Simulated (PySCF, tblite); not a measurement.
# CH₁₁GeN₂Si₂ radical, a cluster model of a defect (Si site with back bonds N[SiH3], C, [GeH3]): infrared bands and EPR parameters, part 2 of 2

tblite 0.8.0 and PySCF 2.14.0. Atoms count from 0, parts from 1. The steps go on from the part before.

### Step 4. EPR parameters: B3LYP/def2-TZVP-core+pcH-1

What the job is given:

```
{"job": {"kind": "epr", "basis": "pcH-1"}, "charge": 0, "multiplicity": 2}
Si    -0.425714    -0.573688     0.237094
N     -0.415136     0.434783    -1.180162
Si    -0.910244     2.087752    -1.256021
C      0.049560    -2.327278    -0.306462
Ge     1.607570     0.137447     1.371834
N     -1.402616    -0.478527     1.559030
H     -0.218079    -0.016843    -2.058362
H     -2.370086     2.195041    -1.162191
H     -0.430473     2.591260    -2.543911
H     -0.285402     2.773693    -0.121702
H     -0.732996    -2.771376    -0.909823
H      0.976502    -2.333704    -0.872775
H      0.180735    -2.935804     0.579439
H      1.532703     1.483287     2.050876
H      2.064919    -0.818800     2.446500
H      2.809236     0.258682     0.448215
H     -2.030477     0.294075     1.718421
```

Level: UKS B3LYP, def2-TZVP-core on Ge, pcH-1 on C H N Si, non-relativistic, mean-field spin-orbit, GIAO.

What it wrote:

```text
UKS, coarse grid
  cycle   1  E = -2810.11530994  |g| = 1.43e+00
  cycle   2  E = -2809.62348038  |g| = 1.37e+00
  cycle   3  E = -2810.02935244  |g| = 7.81e-01
  cycle   4  E = -2810.28708468  |g| = 2.96e-01
  cycle   5  E = -2810.31946370  |g| = 8.81e-02
  cycle   6  E = -2810.32293886  |g| = 4.41e-02
  cycle   7  E = -2810.32371039  |g| = 1.62e-02
  cycle   8  E = -2810.32389979  |g| = 5.07e-03
  cycle   9  E = -2810.32392956  |g| = 1.50e-03
  cycle  10  E = -2810.32392995  |g| = 6.51e-04
UKS, final grid
  cycle   1  E = -2810.32397527  |g| = 6.12e-04
  cycle   2  E = -2810.32397522  |g| = 9.14e-04
  cycle   3  E = -2810.32397558  |g| = 2.15e-04
  cycle   4  E = -2810.32397562  |g| = 1.29e-04
  cycle   5  E = -2810.32397567  |g| = 4.15e-05
  cycle   6  E = -2810.32397568  |g| = 2.32e-05
E = -2810.32397568 Eh   <S^2> = 0.7578 (exact 0.7500)
g shifts (ppm)      1          2          3
  rmc          -202       -202       -202
  gc             -2         72         68
  oz_so         -33       4736       8364
  total        -236       4606       8231
hyperfine (MHz)  atom isotope    a_iso     a_fc   dipolar eigenvalues
    0  29Si      61.52      61.64     -5.44     -0.95      6.38
    1   14N       2.52       2.52     -0.91     -0.74      1.65
    2  29Si       1.10       1.10     -0.43      0.19      0.24
    3   13C      39.55      39.56     -4.79     -4.37      9.16
    4  73Ge     -92.01     -92.92    -22.06     10.44     11.62
    5   14N      22.93      22.88    -33.07    -31.85     64.91
    6    1H      -1.19      -1.19     -1.77     -0.96      2.73
    7    1H       0.88       0.88     -1.02     -0.83      1.84
    8    1H      -0.27      -0.27     -0.59     -0.49      1.08
    9    1H       1.10       1.10     -1.39     -0.88      2.26
   10    1H       3.81       3.81     -2.93     -0.69      3.61
   11    1H      -2.27      -2.26     -3.16     -0.88      4.04
   12    1H      -3.50      -3.50     -2.92     -1.32      4.24
   13    1H      -1.74      -1.79     -3.31     -0.31      3.62
   14    1H       9.85       9.80     -3.19     -0.03      3.21
   15    1H      79.25      79.19     -2.81      0.41      2.40
   16    1H     -43.28     -43.40    -40.64     -7.27     47.91
```

Wall time 6.7 min (1 thread of Arm Neoverse N1, shared host); peak memory 1.5 GiB.

Principal g values 2.00208, 2.00692, 2.01055; g(iso) = 2.00652, against 2.00232 for a free electron.

Hyperfine couplings, nucleus by nucleus at this fixed geometry (no averaging over rotations):

```
nuclei  isotope  a(iso) (MHz)  a(iso) (G, at g = 2.0023)  largest dipolar term (MHz)
   Ge4     73Ge         -92.0                      -32.8                       -22.1
   H15       1H          79.3                       28.3                        -2.8
   Si0     29Si          61.5                       22.0                         6.4
   H16       1H         -43.3                      -15.4                        47.9
    C3      13C          39.5                       14.1                         9.2
    N5      14N          22.9                        8.2                        64.9
   H14       1H           9.8                        3.5                         3.2
   H10       1H           3.8                        1.4                         3.6
   H12       1H          -3.5                       -1.2                         4.2
    N1      14N           2.5                        0.9                         1.6
   H11       1H          -2.3                       -0.8                         4.0
   H13       1H          -1.7                       -0.6                         3.6
    H6       1H          -1.2                       -0.4                         2.7
    H9       1H           1.1                        0.4                         2.3
```

Mulliken spin populations:

Si0 -0.07; N1 0.01; Si2 0.00; C3 0.04; Ge4 0.25; N5 0.74; H6 0.00; H7 0.00; H8 0.00; H9 0.00; H10 0.00; H11 0.00; H12 0.00; H13 0.00; H14 0.01; H15 0.05; H16 -0.02

In first order the couplings over 0.8 MHz of 1H, 14N give 3399 distinct lines over 70.6 G.

### Step 5. EPR parameters: BP86/def2-TZVP-core+pcH-1

Settings changed since step 4:

```diff
@@ -1,2 +1,2 @@
-{"job": {"kind": "epr", "basis": "pcH-1"}, "charge": 0, "multiplicity": 2}
+{"job": {"kind": "epr", "basis": "pcH-1", "xc": "BP86"}, "charge": 0, "multiplicity": 2}
 Si    -0.425714    -0.573688     0.237094
```

Level: UKS BP86, def2-TZVP-core on Ge, pcH-1 on C H N Si, non-relativistic, mean-field spin-orbit, GIAO.

What it wrote:

```text
UKS, coarse grid
  cycle   1  E = -2810.29283667  |g| = 1.67e+00
  cycle   2  E = -2808.99694682  |g| = 1.91e+00
  cycle   3  E = -2809.87285904  |g| = 1.18e+00
  cycle   4  E = -2810.48998976  |g| = 4.12e-01
  cycle   5  E = -2810.48382473  |g| = 3.68e-01
  cycle   6  E = -2810.54974335  |g| = 1.20e-01
  cycle   7  E = -2810.55523629  |g| = 4.64e-02
  cycle   8  E = -2810.55648343  |g| = 8.83e-03
  cycle   9  E = -2810.55651403  |g| = 5.02e-03
  cycle  10  E = -2810.55652824  |g| = 1.48e-03
  cycle  11  E = -2810.55652708  |g| = 7.30e-04
UKS, final grid
  cycle   1  E = -2810.55656019  |g| = 1.21e-03
  cycle   2  E = -2810.55655082  |g| = 4.32e-03
  cycle   3  E = -2810.55656088  |g| = 2.46e-04
  cycle   4  E = -2810.55656092  |g| = 9.37e-05
  cycle   5  E = -2810.55656092  |g| = 5.28e-05
  cycle   6  E = -2810.55656092  |g| = 9.88e-06
E = -2810.55656092 Eh   <S^2> = 0.7538 (exact 0.7500)
g shifts (ppm)      1          2          3
  rmc          -193       -193       -193
  gc             -1         73         71
  oz_so          69       6766       9560
  total        -124       6646       9439
hyperfine (MHz)  atom isotope    a_iso     a_fc   dipolar eigenvalues
    0  29Si      45.42      45.50     -3.99      0.71      3.28
    1   14N       3.33       3.33     -1.37     -1.31      2.68
    2  29Si       1.30       1.31     -0.40      0.17      0.23
    3   13C      39.79      39.80     -5.21     -4.86     10.06
    4  73Ge     -93.28     -94.19    -23.88     11.53     12.36
    5   14N      12.70      12.68    -29.28    -28.35     57.62
    6    1H      -0.74      -0.74     -2.25     -0.94      3.18
    7    1H       2.34       2.34     -0.99     -0.75      1.74
    8    1H      -0.29      -0.29     -0.64     -0.53      1.17
    9    1H       2.17       2.17     -1.33     -0.91      2.25
   10    1H       5.89       5.89     -3.06     -0.57      3.64
   11    1H      -1.90      -1.90     -3.35     -0.76      4.11
   12    1H      -3.41      -3.41     -2.99     -1.35      4.34
   13    1H      -0.67      -0.74     -3.55     -0.02      3.57
   14    1H      10.82      10.75     -3.46      0.28      3.18
   15    1H      74.75      74.67     -3.14      0.54      2.60
   16    1H     -33.90     -33.99    -35.56     -5.70     41.27
```

It took 99 s on 1 thread of Arm Neoverse N1, shared host; peak memory 1.1 GiB.

In short: g(iso) 2.00764.

### Step 6. EPR parameters: CAM-B3LYP/def2-TZVP-core+pcH-1

Settings changed since step 5:

```diff
@@ -1,2 +1,2 @@
-{"job": {"kind": "epr", "basis": "pcH-1", "xc": "BP86"}, "charge": 0, "multiplicity": 2}
+{"job": {"kind": "epr", "basis": "pcH-1", "xc": "CAM-B3LYP"}, "charge": 0, "multiplicity": 2}
 Si    -0.425714    -0.573688     0.237094
```

Method: UKS CAM-B3LYP, def2-TZVP-core on Ge, pcH-1 on C H N Si, non-relativistic, mean-field spin-orbit, GIAO.

What it wrote:

```text
UKS, coarse grid
  cycle   1  E = -2810.10646485  |g| = 1.40e+00
  cycle   2  E = -2809.98839824  |g| = 1.03e+00
  cycle   3  E = -2810.20198966  |g| = 4.52e-01
  cycle   4  E = -2810.27275640  |g| = 1.36e-01
  cycle   5  E = -2810.28007469  |g| = 2.78e-02
  cycle   6  E = -2810.28132868  |g| = 1.79e-02
  cycle   7  E = -2810.28184021  |g| = 1.08e-02
  cycle   8  E = -2810.28214696  |g| = 3.87e-03
  cycle   9  E = -2810.28219670  |g| = 1.83e-03
  cycle  10  E = -2810.28220911  |g| = 1.18e-03
  cycle  11  E = -2810.28221306  |g| = 7.21e-04
UKS, final grid
  cycle   1  E = -2810.28225182  |g| = 4.96e-04
  cycle   2  E = -2810.28225267  |g| = 4.47e-04
  cycle   3  E = -2810.28225302  |g| = 3.07e-04
  cycle   4  E = -2810.28225384  |g| = 1.91e-04
  cycle   5  E = -2810.28225411  |g| = 8.77e-05
  cycle   6  E = -2810.28225414  |g| = 2.05e-05
  cycle   7  E = -2810.28225414  |g| = 1.16e-05
E = -2810.28225414 Eh   <S^2> = 0.7608 (exact 0.7500)
g shifts (ppm)      1          2          3
  rmc          -204       -204       -204
  gc             -2         69         65
  oz_so        -107       3717       7841
  total        -312       3582       7703
hyperfine (MHz)  atom isotope    a_iso     a_fc   dipolar eigenvalues
    0  29Si      72.38      72.54     -7.14     -2.42      9.56
    1   14N       1.83       1.82     -0.74     -0.48      1.23
    2  29Si       0.95       0.95     -0.44      0.19      0.25
    3   13C      37.94      37.95     -4.49     -4.04      8.54
    4  73Ge     -91.27     -92.19    -21.24      9.89     11.35
    5   14N      20.49      20.42    -35.18    -33.93     69.11
    6    1H      -1.49      -1.49     -1.57     -0.97      2.54
    7    1H       0.36       0.36     -1.04     -0.87      1.91
    8    1H      -0.24      -0.24     -0.57     -0.47      1.04
    9    1H       0.70       0.70     -1.40     -0.86      2.27
   10    1H       2.13       2.13     -2.82     -0.75      3.57
   11    1H      -2.45      -2.45     -3.02     -0.94      3.95
   12    1H      -3.44      -3.45     -2.86     -1.33      4.19
   13    1H      -4.02      -4.06     -3.19     -0.44      3.63
   14    1H       6.86       6.82     -3.05     -0.17      3.22
   15    1H      75.15      75.09     -2.61      0.44      2.17
   16    1H     -46.54     -46.67    -43.27     -7.71     50.98
```

It took 10 min on 1 thread of Arm Neoverse N1, shared host; peak memory 1.5 GiB.

In short: g(iso) 2.00598.

### Step 7. Comparing the runs: EPR parameters

g, ⟨S²⟩ and isotropic hyperfine couplings (MHz), with basis size and wall time:

```
                           run   g(iso)   ⟨S²⟩  73Ge Ge4  1H H15  29Si Si0  1H H16  13C C3  functions     time
    B3LYP/def2-TZVP-core+pcH-1  2.00652  0.758     -92.0    79.3      61.5   -43.3    39.5        338  6.7 min
     BP86/def2-TZVP-core+pcH-1  2.00764  0.754     -93.3    74.8      45.4   -33.9    39.8        338     99 s
CAM-B3LYP/def2-TZVP-core+pcH-1  2.00598  0.761     -91.3    75.1      72.4   -46.5    37.9        338   10 min
```

### Step 8. Outcome

This closing draws on all 2 parts.

| quantity | value |
| --- | --- |
| strongest single infrared mode (GFN2-xTB) | 759 cm⁻¹ |
| g(iso) (B3LYP) | 2.00652 |
| ⟨S²⟩ | 0.758 (exact 0.75) |
| largest a(iso) | 73Ge on Ge4, -92.0 MHz |

No mode is imaginary at GFN2-xTB; the softest lies at 25 cm⁻¹. N5 carries the largest spin population, 0.74 e. The isotropic g lies 4.2 ppt above the free-electron value. The hyperfine terms hold no scalar relativity, which the heavier nuclei need. The coupling of 73Ge on Ge4 runs from -93.3 (BP86/def2-TZVP-core+pcH-1) to -91.3 MHz (CAM-B3LYP/def2-TZVP-core+pcH-1). Hyperfine couplings of heavy atoms lack relativity and are rough. A capped cluster stands for the solid here, so long-range fields and strain are missing, and bands or shifts of the capping hydrogens have no counterpart in it.
